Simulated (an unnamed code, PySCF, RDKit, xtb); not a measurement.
**Which structure has the formula InSi2H7O?**

Task: start from the formula InSi2H7O, draw up candidate structures, narrow them down in stages, and characterise the one that lies lowest at 400 K.

Plan: many cheap relaxations first (GFN2-xTB), then density-functional screening, relaxation at r2SCAN-D4/def2-SVP, vibrations and a final energy. The numbers are computed, not measured.

9 further runs of the same task are left out: 3 for a known fault of the program, 6 set aside as unsound or not needed.

**1. Possible bonding patterns**

A program enumerates the bonding patterns with one Lewis structure each (two rings at most, one unusual centre or charged pair), with their diastereomers. O–O, O–halogen and N–halogen bonds and N–N–N chains are not drawn. That gives 35 candidates.

c007 [OH][In]([SiH3])[SiH3]; c014 [SiH3][Si@@H]1[OH+][InH2-]1; c078 [OH2+][InH2-][SiH]=[SiH2]; c093 [SiH3][OH+][SiH-][InH2]; c117 [SiH3]O[SiH+][InH3-]; c188 [OH][InH][SiH2][SiH3]; c228 [OH2+][SiH-][InH][SiH3]; c241 O[Si@H]([SiH3])[InH2]; c268 [OH2+][InH-]1[SiH2][SiH2]1; c305 [SiH3][O+]1[SiH2][InH2-]1; c327 O[Si+]([SiH3])[InH3-]; c336 [OH2+][Si-]([SiH3])[InH2]; c343 O[SiH2][SiH2][InH2]; c370 [InH3-][O+]1[SiH2][SiH2]1; c440 O[SiH2][SiH+][InH3-]; c457 O[SiH+][InH2-][SiH3]; c481 [SiH2+][InH2-][O][SiH3]; c502 [SiH2]=[O+][InH2-][SiH3]; c509 [SiH3][In@@H-]1[OH+][SiH2]1; c545 [OH2+][SiH-][SiH2][InH2]; c570 [SiH2-][OH+][InH][SiH3]; c583 [SiH2]=[SiH][OH+][InH3-]; c604 [SiH3]/[SiH]=[O+]/[InH3-]; c636 [OH][InH2-][SiH+][SiH3]; c679 [SiH3][SiH-][OH+][InH2]; c701 [SiH2-][OH+][SiH2][InH2]; c782 [OH][In@H-]([SiH2+])[SiH3]; c786 [SiH3][SiH2][O][InH2]; c825 O[SiH2][InH][SiH3]; c831 [SiH3]O[SiH2][InH2]; c850 [SiH3][O][InH][SiH3]; c879 [SiH3]/[SiH]=[O+]\[InH3-]; c901 O[SiH2][InH2-][SiH2+]; c918 [SiH2-][O+]([SiH3])[InH2]; c984 [OH+]1[SiH2][SiH2][InH2-]1.

Candidates are built by distance geometry, with a force field where one applies, in up to four conformers (letters a to d). 16 starts with atoms placed at random are added, to find patterns that the rules miss.

**2. First filter: tight binding**

All 88 starts are relaxed the same way. One of them, c007a (enumerated, embedded by distance geometry), in full:

File start.xyz:

```xyz
11
c007a
In    -1.421924     0.169162     0.628322
O     -3.368164     0.466864     0.160955
Si     0.565033    -0.391359    -0.882463
Si    -0.758337    -0.624577     2.865806
H     -3.638937     0.782356    -0.737526
H      1.707541    -1.166676    -0.282352
H      0.843166     0.972438    -1.183373
H     -0.142045    -1.101328    -1.937462
H     -0.294428    -2.017069     2.671210
H     -1.799206    -0.562014     3.897986
H      0.392777     0.154546     3.270541
```

Run with:

```sh
$ xtb start.xyz --gfn 2 --opt
```

Log, shortened:

```text
* xtb version 6.7.1
[...]
          :  # basis functions                  41          :
[...]
          :  # electrons                        24          :
[...]
          :  Hamiltonian                  GFN2-xTB          :
[...]
          :  net charge                          0          :
          :  unpaired electrons                  0          :
[...]
   *** convergence criteria satisfied after 13 iterations ***
[...]
   *** GEOMETRY OPTIMIZATION CONVERGED AFTER 29 ITERATIONS ***
[...]
   *** convergence criteria satisfied after 3 iterations ***
[...]
         ::                     SUMMARY                     ::
         :::::::::::::::::::::::::::::::::::::::::::::::::::::
         :: total energy             -12.329400180404 Eh    ::
         :: gradient norm              0.000797146069 Eh/a0 ::
         :: HOMO-LUMO gap              2.695420828698 eV    ::
         ::.................................................::
         :: SCC energy               -12.403655849999 Eh    ::
         :: -> isotropic ES            0.073217053819 Eh    ::
         :: -> anisotropic ES         -0.003652256727 Eh    ::
         :: -> anisotropic XC          0.003799758586 Eh    ::
         :: -> dispersion             -0.006283519525 Eh    ::
         :: repulsion energy           0.074255669595 Eh    ::
         :: add. restraining           0.000000000000 Eh    ::
         :: total charge              -0.000000000000 e     ::
         :::::::::::::::::::::::::::::::::::::::::::::::::::::
[...]
        12        2.0000           -0.3343907              -9.0992 (HOMO)
        13                         -0.2353358              -6.4038 (LUMO)
[...]
          | TOTAL ENERGY              -12.329400180404 Eh   |
          | GRADIENT NORM               0.000797146069 Eh/α |
          | HOMO-LUMO GAP               2.695420828698 eV   |
           -------------------------------------------------
[...]
```

**3. Distinct minima at GFN2-xTB**

78 of the 88 relaxations converged; 16 ended on a minimum already found. 62 distinct structures remain, the lowest 22 here:

| label | start | SMILES after | spin | energy (kcal/mol) | note |
| --- | --- | --- | --- | --- | --- |
| c796 | random | [SiH3][O][In].[SiH4] ‡ | singlet | -34.2 | fell apart |
| c821 | random and drawn | [SiH3]O[SiH2][InH2] | singlet | 0.0 |  |
| c831c | drawn | [SiH3]O[SiH2][InH2] | singlet | 0.4 |  |
| c831a | drawn | [SiH3]O[SiH2][InH2] | singlet | 0.6 |  |
| c831b | drawn | [SiH3]O[SiH2][InH2] | singlet | 0.6 |  |
| c918a | drawn | [SiH3]O[SiH2][InH2] | singlet | 1.2 | bonds changed |
| c481b | drawn | [SiH3]O[SiH2][InH2] | singlet | 1.2 | bonds changed |
| c679a | drawn | [H].[In].[OH][SiH2][SiH3] ‡ | singlet | 4.1 | loosely bound |
| c679c | drawn | [InH].[OH][SiH2][SiH3] ‡ | singlet | 4.4 | loosely bound |
| c093a | drawn | [H][H].[SiH3][O][SiH][InH] ‡ | singlet | 6.4 | fell apart |
| c093c | drawn | [H][H].[SiH3][O][SiH][InH] ‡ | singlet | 6.6 | fell apart |
| c093b | drawn | [H][H].[SiH3][O][SiH][InH] ‡ | singlet | 7.6 | fell apart |
| c850c | drawn | [SiH3][O][InH][SiH3] | singlet | 9.1 |  |
| c850b | drawn | [SiH3][O][InH][SiH3] | singlet | 9.2 |  |
| c850a | drawn | [SiH3][O][InH][SiH3] | singlet | 9.2 |  |
| c702 | random | [H].[H][H].[O][SiH2].[SiH2][In] ‡ | singlet | 14.0 | fell apart |
| c570b | drawn | [H].[OH][SiH][In].[SiH4] ‡ | singlet | 16.0 | fell apart |
| c570c | drawn | [H].[OH][SiH][In].[SiH4] ‡ | singlet | 16.0 | fell apart |
| c502b | drawn | [O][SiH2].[SiH3][InH2] ‡ | singlet | 19.5 | loosely bound |
| c725 | random | [H].[OH][SiH3].[SiH2][In] ‡ | singlet | 21.4 | loosely bound |
| c879a | drawn | [SiH3][SiH][O][InH3] ‡ | singlet | 31.6 |  |
| c786b | drawn | [SiH3][SiH2][O][InH2] | singlet | 31.7 |  |

‡ marks the bonded skeleton alone, with all bonds drawn single: no Lewis structure was assigned that passes a check against the bond lengths.

**4. Screening with a density functional**

A choice of the minima (the low ones first, few conformers of a pattern, up to a cap) and the lowest that fell apart get a single point at r2SCAN-D4/def2-SVP on the tight-binding geometry, and one at HF/STO-3G for comparison. The lowest singlets are also tried as triplets at the same geometry (label ending in t). Within 30 kcal/mol but not screened, among others: c831a, c831b, c918a, c481b, c850a. The first, c821:

File input.yaml:

```yaml
crystal:
  periodic: [false, false, false]
  atoms:
    - symbol: In
      position_ang: [0.270185, 1.874294, -1.022370]
    - symbol: O
      position_ang: [0.554664, -1.293190, 0.295880]
    - symbol: Si
      position_ang: [0.619400, -0.981744, 1.882224]
    - symbol: Si
      position_ang: [0.361075, -0.726237, -1.221646]
    - symbol: H
      position_ang: [-0.431687, -1.795400, 2.483713]
    - symbol: H
      position_ang: [-1.211504, 2.877798, -0.977010]
    - symbol: H
      position_ang: [1.519705, -1.277954, -1.947664]
    - symbol: H
      position_ang: [1.661864, 2.983619, -0.831729]
    - symbol: H
      position_ang: [-0.891693, -1.350387, -1.687930]
    - symbol: H
      position_ang: [1.969992, -1.342491, 2.304034]
    - symbol: H
      position_ang: [0.360888, 0.468561, 2.036948]
basis:
  gaussian:
    orbitals: def2-SVP
hamiltonian:
  xc: r2scan
  dispersion: d4
scf:
  lower_state_search: "off"
output: {orbitals: {seedname: orbitals}}
```

Run with:

```sh
$ dft run input.yaml --threads 2 --pin off --max-ram 4350MiB --events-out events.jsonl --progress --plain --runs-dir runs
```

Log, shortened:

```text
Warning: RAYON_NUM_THREADS=2 ignored (pool sized by the plan → 2); use --threads N
Functional definition: r2SCAN
  name "r2SCAN"
[...]
1257 factors; their error is unknown
[...]
mean field -23083.55255438 eV, -848.3049097795 hartree, gradient 1.9e-6 eV, S^2 0.000000; 0 other end points of the search recorded, 0 dependent functions left out
reference -23083.55257072 eV, -848.3049103800 hartree; 32, 32 occupied and 79, 79 virtual orbitals, 1257 factors
Total energy: -23083.61610403 eV, -848.3072451863 hartree
Checks for a lower state left out: stability, starts, cluster_reference, orbital_swaps, neighbouring_geometries, increment
```

It took 1 s on 2 threads of Intel Xeon 6975P-C (Granite Rapids), shared host.

Relative energies in kcal/mol, each column from its lowest structure that stays in one piece:

| label | SMILES | spin | GFN2-xTB | HF/STO-3G | r2SCAN-D4/def2-SVP |
| --- | --- | --- | --- | --- | --- |
| c796 | [SiH3][O][In].[SiH4] ‡ | singlet | -34.2 | 34.2 | -13.3 |
| c821 | [SiH3]O[SiH2][InH2] | singlet | 0.0 | 8.3 | 0.0 |
| c831c | [SiH3]O[SiH2][InH2] | singlet | 0.4 | 7.8 | 0.1 |
| c850b | [SiH3][O][InH][SiH3] | singlet | 9.2 | 0.4 | 0.9 |
| c850c | [SiH3][O][InH][SiH3] | singlet | 9.1 | 0.0 | 1.0 |
| c679c | [InH].[OH][SiH2][SiH3] ‡ | singlet | 4.4 | 78.8 | 16.8 |
| c679a | [H].[In].[OH][SiH2][SiH3] ‡ | singlet | 4.1 | 83.3 | 17.8 |
| c502b | [O][SiH2].[SiH3][InH2] ‡ | singlet | 19.5 | 60.4 | 42.5 |
| c725 | [H].[OH][SiH3].[SiH2][In] ‡ | singlet | 21.4 | 158.1 | 58.5 |
| c821t | [SiH3]O[SiH2][InH2] | triplet | – | – | 71.3 |
| c850bt | [SiH3][O][InH][SiH3] | triplet | – | – | 85.4 |

‡ marks the bonded skeleton alone, with all bonds drawn single: no Lewis structure was assigned that passes a check against the bond lengths.

Measured from c821, GFN2-xTB misplaces c725 by 37 kcal/mol against r2SCAN-D4/def2-SVP, so minima dropped on its energies alone could hide the lowest isomer.

**5. Third filter: density-functional geometries**

6 candidates are relaxed at r2SCAN-D4/def2-SVP (chosen among the lowest in one piece). The first, c821:

Edit input.yaml of step 4 so:

```diff
@@ -29,3 +29,3 @@
 hamiltonian:
-  xc: r2scan
+  xc: {name: r2SCAN}
   dispersion: d4
@@ -33,2 +33,3 @@
   lower_state_search: "off"
-output: {orbitals: {seedname: orbitals}}
+relax:
+  f_tol: 0.003
```

Run with:

```sh
$ dft run input.yaml --threads 2 --pin off --max-ram 4350MiB --events-out events.jsonl --progress --plain --runs-dir runs
```

Log, shortened:

```text
Warning: RAYON_NUM_THREADS=2 ignored (pool sized by the plan → 2); use --threads N
[...]
Functional definition: r2SCAN
  name "r2SCAN"
[...]
1257 factors; their error is unknown
[...]
mean field -23083.55255428 eV, -848.3049097760 hartree, gradient 1.4e-6 eV, S^2 0.000000; 0 other end points of the search recorded, 0 dependent functions left out
[...]
reference -23083.55257062 eV, -848.3049103766 hartree; 32, 32 occupied and 79, 79 virtual orbitals, 1257 factors
[...]
Atom 7 at     1.713277     2.681457    -0.580200 Å, force     0.001246     0.000521     0.000022 eV/Å
Atom 8 at    -0.829760    -1.368542    -1.982105 Å, force    -0.000935     0.000174     0.000188 eV/Å
Atom 9 at     1.892869    -1.101442     2.382838 Å, force     0.000646    -0.000307     0.000429 eV/Å
Atom 10 at     0.479958     0.667749     1.507823 Å, force     0.000050     0.002005    -0.000070 eV/Å
Dipole moment:     0.008803    -0.015787     0.088775 e Å
Checks for a lower state left out: stability, starts, cluster_reference, orbital_swaps, neighbouring_geometries, increment
```

Run time: 29 s. Hardware: 2 threads of Intel Xeon 6975P-C (Granite Rapids), shared host.

Energy change by step (eV): 0.0000, -0.2194, -0.2444, -0.2499, -0.2563, -0.2719, -0.2812, -0.2921, -0.3008, -0.3040, -0.3096, -0.3118, -0.3124, -0.3129, -0.3132, -0.3134, -0.3134, -0.3135, -0.3135, -0.3135, -0.3135.

After the run. Bond lengths: O2–Si3 1.651 Å, In1–Si4 2.609 Å, O2–Si4 1.697 Å, Si3–H5 1.488 Å, In1–H6 1.735 Å, Si4–H7 1.496 Å, In1–H8 1.735 Å, Si4–H9 1.496 Å, Si3–H10 1.488 Å, Si3–H11 1.524 Å. Some angles: Si3–O2–Si4 129.2°, In1–Si4–O2 102.0°, O2–Si3–H5 111.8°, O2–Si3–H10 111.9°, O2–Si3–H11 107.3°, In1–Si4–H7 115.9°, In1–Si4–H9 116.0°, O2–Si4–H7 107.9°, O2–Si4–H9 107.9°, Si4–In1–H6 120.7°.

**6. The relaxed candidates**

| label | spin | r2SCAN-D4/def2-SVP (kcal/mol) | r2SCAN-D4/def2-SVP, relaxed (kcal/mol) | time | note |
| --- | --- | --- | --- | --- | --- |
| c821 | singlet | 0.0 | 0.0 | 29 s |  |
| c831c | singlet | 0.1 | 0.8 | 75 s |  |
| c850b | singlet | 0.9 | 3.7 | 45 s |  |
| c850c | singlet | 1.0 | 4.4 | 44 s |  |
| c679a | singlet | 17.8 | 15.3 | 29 s | rearranged to [InH].[OH][SiH2][SiH3] ‡ |
| c679c | singlet | 16.8 | 15.7 | 64 s |  |

‡ marks the bonded skeleton alone, with all bonds drawn single: no Lewis structure was assigned that passes a check against the bond lengths.

c821: Bond lengths: O2–Si3 1.651 Å, In1–Si4 2.609 Å, O2–Si4 1.697 Å, Si3–H5 1.488 Å, In1–H6 1.735 Å, Si4–H7 1.496 Å, In1–H8 1.735 Å, Si4–H9 1.496 Å, Si3–H10 1.488 Å, Si3–H11 1.524 Å. Some angles: Si3–O2–Si4 129.2°, In1–Si4–O2 102.0°, O2–Si3–H5 111.8°, O2–Si3–H10 111.9°, O2–Si3–H11 107.3°, In1–Si4–H7 115.9°, In1–Si4–H9 116.0°, O2–Si4–H7 107.9°, O2–Si4–H9 107.9°, Si4–In1–H6 120.7°.

c831c: Bond lengths: O2–Si3 1.658 Å, In1–Si4 2.595 Å, O2–Si4 1.672 Å, Si3–H5 1.496 Å, Si3–H6 1.489 Å, Si3–H7 1.494 Å, Si4–H8 1.502 Å, Si4–H9 1.496 Å, In1–H10 1.738 Å, In1–H11 1.735 Å. Some angles: Si3–O2–Si4 142.4°, In1–Si4–O2 113.4°, O2–Si3–H5 110.2°, O2–Si3–H6 108.7°, O2–Si3–H7 110.4°, In1–Si4–H8 110.6°, In1–Si4–H9 109.7°, O2–Si4–H8 109.3°, O2–Si4–H9 107.0°, Si4–In1–H10 119.6°.

c850b: Bond lengths: In1–O2 2.024 Å, O2–Si3 1.648 Å, In1–Si4 2.576 Å, Si3–H5 1.497 Å, Si3–H6 1.507 Å, Si3–H7 1.497 Å, In1–H8 1.719 Å, Si4–H9 1.495 Å, Si4–H10 1.494 Å, Si4–H11 1.494 Å. Some angles: In1–O2–Si3 134.0°, O2–In1–Si4 111.5°, O2–In1–H8 108.5°, Si4–In1–H8 139.9°, O2–Si3–H5 111.3°, O2–Si3–H6 111.5°, O2–Si3–H7 111.3°, In1–Si4–H9 111.2°, In1–Si4–H10 109.6°, In1–Si4–H11 109.6°.

c850c: Bond lengths: In1–O2 2.019 Å, O2–Si3 1.647 Å, In1–Si4 2.568 Å, Si3–H5 1.498 Å, Si3–H6 1.497 Å, Si3–H7 1.503 Å, In1–H8 1.726 Å, Si4–H9 1.495 Å, Si4–H10 1.495 Å, Si4–H11 1.492 Å. Some angles: In1–O2–Si3 138.7°, O2–In1–Si4 110.4°, O2–In1–H8 111.1°, Si4–In1–H8 138.5°, O2–Si3–H5 110.9°, O2–Si3–H6 110.9°, O2–Si3–H7 112.2°, In1–Si4–H9 109.6°, In1–Si4–H10 110.1°, In1–Si4–H11 110.5°.

**7. Are they minima? Harmonic frequencies**

The lowest few in one piece go on as finalists (c679a, c679c drop out). Harmonic vibrations at r2SCAN-D4/def2-SVP test each finalist and give the zero-point energy and the thermal terms. The first, c821:

File input.yaml:

```yaml
crystal:
  periodic: [false, false, false]
  atoms:
    - {symbol: In, position_ang: [0.268586, 1.726252, -0.685387]}
    - {symbol: O, position_ang: [0.521395, -1.538877, 0.214150]}
    - {symbol: Si, position_ang: [0.593028, -0.838809, 1.707908]}
    - {symbol: Si, position_ang: [0.381917, -0.804451, -1.309277]}
    - {symbol: H, position_ang: [-0.542235, -1.260764, 2.571928]}
    - {symbol: H, position_ang: [-1.255811, 2.497293, -0.381052]}
    - {symbol: H, position_ang: [1.559666, -1.222997, -2.132178]}
    - {symbol: H, position_ang: [1.713277, 2.681457, -0.580200]}
    - {symbol: H, position_ang: [-0.829760, -1.368542, -1.982105]}
    - {symbol: H, position_ang: [1.892869, -1.101442, 2.382838]}
    - {symbol: H, position_ang: [0.479958, 0.667749, 1.507823]}
basis:
  gaussian:
    orbitals: def2-SVP
hamiltonian:
  xc: {name: r2SCAN}
  dispersion: d4
scf:
  lower_state_search: "off"
phonons: {}
```

Run with:

```sh
$ dft run input.yaml --threads 2 --pin off --max-ram 4350MiB --events-out events.jsonl --progress --plain --runs-dir runs
```

Log, shortened:

```text
Warning: RAYON_NUM_THREADS=2 ignored (pool sized by the plan → 2); use --threads N
Functional definition: r2SCAN
  name "r2SCAN"
[...]
1257 factors; their error is unknown
[...]
mean field -23083.86352873 eV, -848.3163378762 hartree, gradient 4.3e-6 eV, S^2 0.000000; 0 other end points of the search recorded, 0 dependent functions left out
[...]
reference -23083.86354489 eV, -848.3163384700 hartree; 32, 32 occupied and 79, 79 virtual orbitals, 1257 factors
[...]
Atom 10 at     0.479958     0.667749     1.507823 Å, force     0.000057     0.002100     0.000100 eV/Å
Dipole moment:     0.008804    -0.015789     0.088771 e Å
Vibrations: 58.05 85.06 91.92 222.36 252.27 267.44 309.99 487.22 487.84 602.35 632.56 716.39 722.85 724.22 849.41 914.91 951.10 961.74 1012.12 1034.09 1760.82 1765.90 2045.93 2196.96 2201.52 2252.40 2257.18 cm⁻¹, zero-point energy 1.603400 eV
Checks for a lower state left out: stability, starts, cluster_reference, orbital_swaps, neighbouring_geometries, increment
```

Run time: 81 s. Hardware: 2 threads of Intel Xeon 6975P-C (Granite Rapids), shared host.

**8. Zero-point energy and free-energy terms**

At 400 K and 1 atm, ideal gas, rigid rotor and harmonic oscillator:

| label | SMILES | spin | point group | lowest mode (cm⁻¹) | zero-point (kcal/mol) | G − E (kcal/mol) |
| --- | --- | --- | --- | --- | --- | --- |
| c821 | [SiH3]O[SiH2][InH2] | singlet | Cs | 58 | 37.0 | 5.2 |
| c831c | [SiH3]O[SiH2][InH2] | singlet | C1 | 30 | 36.6 | 2.1 |
| c850b | [SiH3][O][InH][SiH3] | singlet | Cs | 56 | 37.1 | 3.9 |
| c850c | [SiH3][O][InH][SiH3] | singlet | C1 | 13i | 36.9 | 3.8 |

Chiral structures get −RT ln 2 for their mirror image.

c850c keeps an imaginary mode, a small one that points to a nearly free motion; the harmonic terms are rough for it.

**9. The final energy**

Each finalist gets a single point at CCSD(T)/def2-SVP + MP2/def2-TZVPP - MP2/def2-SVP.

c821, CCSD(T)/def2-SVP:

Edit input.yaml of step 7 so:

```diff
@@ -15,9 +15,3 @@
 basis:
-  gaussian:
-    orbitals: def2-SVP
-hamiltonian:
-  xc: {name: r2SCAN}
-  dispersion: d4
-scf:
-  lower_state_search: "off"
-phonons: {}
+  gaussian: {orbitals: def2-SVP}
+correlation: {method: ccsd_t, frozen_orbitals: {O: 1, In: 4, Si: 5, H: 0}}
```

Run with:

```sh
$ dft run input.yaml --threads 2 --pin off --max-ram 4350MiB --events-out events.jsonl --progress --plain --runs-dir runs
```

Log, shortened:

```text
Warning: RAYON_NUM_THREADS=2 ignored (pool sized by the plan → 2); use --threads N
Functional definition: HF
  name "HF"
[...]
1156 factors; integrals over basis functions are off by at most 1.2e-3 eV
[...]
mean field -23015.65584073 eV, -845.8097515751 hartree, gradient 3.8e-6 eV, S^2 0.000000; 0 other end points of the search recorded, 0 dependent functions left out
15 core orbitals not correlated: weight in the atoms' cores, before any rotation towards them, 1.000 or more for the frozen orbitals, at most 0.000 for the correlated occupied ones
reference -23015.65584073 eV, -845.8097515751 hartree; 17, 17 occupied and 79, 79 virtual orbitals, 1156 factors
second order -12.96653455 eV of doubles, -0.00000000 eV of singles
cycle   1  -13.95638394 eV  change   -9.9e-1 eV  update   1.1e-1
[...]
cycle   9  -14.58865336 eV  change   -1.3e-5 eV  update   1.6e-5
perturbative correction -0.37176291 eV, -0.0136620350 hartree
Total energy: -23030.61625700 eV, -846.3595367325 hartree
```

Run time: 6.6 s. Hardware: 2 threads of Intel Xeon 6975P-C (Granite Rapids), shared host.

**10. c821 at MP2/def2-TZVPP**

Edit input.yaml of step 9 so:

```diff
@@ -15,3 +15,6 @@
 basis:
-  gaussian: {orbitals: def2-SVP}
-correlation: {method: ccsd_t, frozen_orbitals: {O: 1, In: 4, Si: 5, H: 0}}
+  gaussian:
+    orbitals: def2-TZVPP
+correlation:
+  method: mp2
+  frozen_orbitals: {O: 1, In: 4, Si: 5, H: 0}
```

Run with:

```sh
$ dft run input.yaml --threads 2 --pin off --max-ram 4350MiB --events-out events.jsonl --progress --plain --runs-dir runs
```

Log, shortened:

```text
Warning: RAYON_NUM_THREADS=2 ignored (pool sized by the plan → 2); use --threads N
Functional definition: HF
  name "HF"
[...]
1697 factors; integrals over basis functions are off by at most 8.9e-4 eV
[...]
mean field -23024.31580473 eV, -846.1279993821 hartree, gradient 2.4e-6 eV, S^2 0.000000; 0 other end points of the search recorded, 0 dependent functions left out
15 core orbitals not correlated: weight in the atoms' cores, before any rotation towards them, 1.000 or more for the frozen orbitals, at most 0.000 for the correlated occupied ones
reference -23024.31580473 eV, -846.1279993821 hartree; 17, 17 occupied and 231, 231 virtual orbitals, 1697 factors
second order -21.31917273 eV of doubles, -0.00000000 eV of singles
Total energy: -23045.63497746 eV, -846.9114645292 hartree
```

Wall time 5.1 s (2 threads of Intel Xeon 6975P-C (Granite Rapids), shared host); peak memory 0.73 GiB.

**11. c831c at CCSD(T)/def2-SVP**

File input.yaml:

```yaml
basis:
  gaussian: {orbitals: def2-SVP}
crystal:
  periodic: [false, false, false]
  atoms:
    - {symbol: In, position_ang: [-2.954412, 0.951824, 1.618220]}
    - {symbol: O, position_ang: [0.600490, 0.927834, 1.032312]}
    - {symbol: Si, position_ang: [0.952844, 0.611284, -0.556846]}
    - {symbol: Si, position_ang: [-0.504377, 1.709620, 2.014017]}
    - {symbol: H, position_ang: [-0.304578, 0.340477, -1.321733]}
    - {symbol: H, position_ang: [1.839217, -0.583020, -0.621058]}
    - {symbol: H, position_ang: [1.646645, 1.778299, -1.179574]}
    - {symbol: H, position_ang: [-0.373254, 3.193331, 1.824436]}
    - {symbol: H, position_ang: [-0.110577, 1.424361, 3.429160]}
    - {symbol: H, position_ang: [-4.240529, 1.697288, 2.519635]}
    - {symbol: H, position_ang: [-3.386583, -0.303903, 0.501047]}
correlation: {method: ccsd_t, frozen_orbitals: {O: 1, In: 4, Si: 5, H: 0}}
```

Run with:

```sh
$ dft run input.yaml --threads 2 --pin off --max-ram 4350MiB --events-out events.jsonl --progress --plain --runs-dir runs
```

Log, shortened:

```text
Warning: RAYON_NUM_THREADS=2 ignored (pool sized by the plan → 2); use --threads N
Functional definition: HF
  name "HF"
[...]
1156 factors; integrals over basis functions are off by at most 1.2e-3 eV
[...]
mean field -23015.80598384 eV, -845.8152692327 hartree, gradient 1.7e-6 eV, S^2 0.000000; 0 other end points of the search recorded, 0 dependent functions left out
15 core orbitals not correlated: weight in the atoms' cores, before any rotation towards them, 1.000 or more for the frozen orbitals, at most 0.000 for the correlated occupied ones
reference -23015.80598384 eV, -845.8152692327 hartree; 17, 17 occupied and 79, 79 virtual orbitals, 1156 factors
second order -12.81856319 eV of doubles, -0.00000000 eV of singles
cycle   1  -13.83117534 eV  change    -1.0e0 eV  update   1.0e-1
[...]
cycle   9  -14.46077656 eV  change   -1.8e-5 eV  update   1.9e-5
perturbative correction -0.35183283 eV, -0.0129296179 hartree
Total energy: -23030.61859323 eV, -846.3596225872 hartree
```

It took 6.6 s on 2 threads of Intel Xeon 6975P-C (Granite Rapids), shared host.

[end of part 1 of 2]
